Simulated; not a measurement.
# CsIn3: the cost of one run

Program: an electronic-structure code. Level of theory: DFT PBE, scalar-relativistic, plane waves, PAW. These are calculated values, not measurements.

1 further run of the same task is left out (it didn't finish).

**1. The system as given**

Symmetry: Pm-3m, No. 221, cubic system. Conventional cell: a = 4.648 Å, b = 4.648 Å, c = 4.648 Å, α = 90.00°, β = 90.00°, γ = 90.00°. Around Na (site symmetry m-3m) lie 12 In at 3.29 Å. In (site symmetry 4/mmm) has 4 Na at 3.29 Å and 8 In at 3.29 Å as nearest neighbours.

Structure file:

```
CELL_PARAMETERS angstrom
4.64798 0.00000 0.00000
0.00000 4.64798 0.00000
0.00000 0.00000 4.64798
ATOMIC_POSITIONS crystal
Na 0.00000 0.00000 0.00000
In 0.50000 0.00000 0.50000
In 0.00000 0.50000 0.50000
In 0.50000 0.50000 0.00000
```

The structure comes from the Materials Project (structure only).

**2. Substitution of an element, cell strained: Na → Cs, first probe**

The change: Cs takes all sites of Na, and lengths are scaled by 1.079 as a first guess of the size; strain xx, yy, zz, yz, xz, xy = -2.9, -2.9, -2.9, +0.0, +0.0, +0.0 %.

File input.yaml:

```yaml
crystal:
  lattice:
    - [4.8709786606, 0.0, 0.0]
    - [0.0, 4.8709786606, 0.0]
    - [0.0, 0.0, 4.8709786606]
  atoms:
    - { symbol: Cs, position: [0.0, 0.0, 0.0] }
    - { symbol: In, position: [0.5, 0.0, 0.5] }
    - { symbol: In, position: [0.0, 0.5, 0.5] }
    - { symbol: In, position: [0.5, 0.5, 0.0] }
basis:
  ecutwfc: 420
kpoints:
  mp_grid: { grid: [4, 4, 4] }
hamiltonian:
  xc: pbe
scf:
  occupations: { method: gaussian, width: 0.1 }
output:
  forces: true
  stress: true
  eigenvalues: true
```

Launch:

```
$ dft run input.yaml --threads 1 --pin off --max-ram 1331MiB --backend cpu --events-out ev --progress --plain --runs-dir out
```

What time and memory should one allow on 1 thread of an x86-64 CPU, shared host?

About 4.7 s, with a peak of 0.39 GiB.
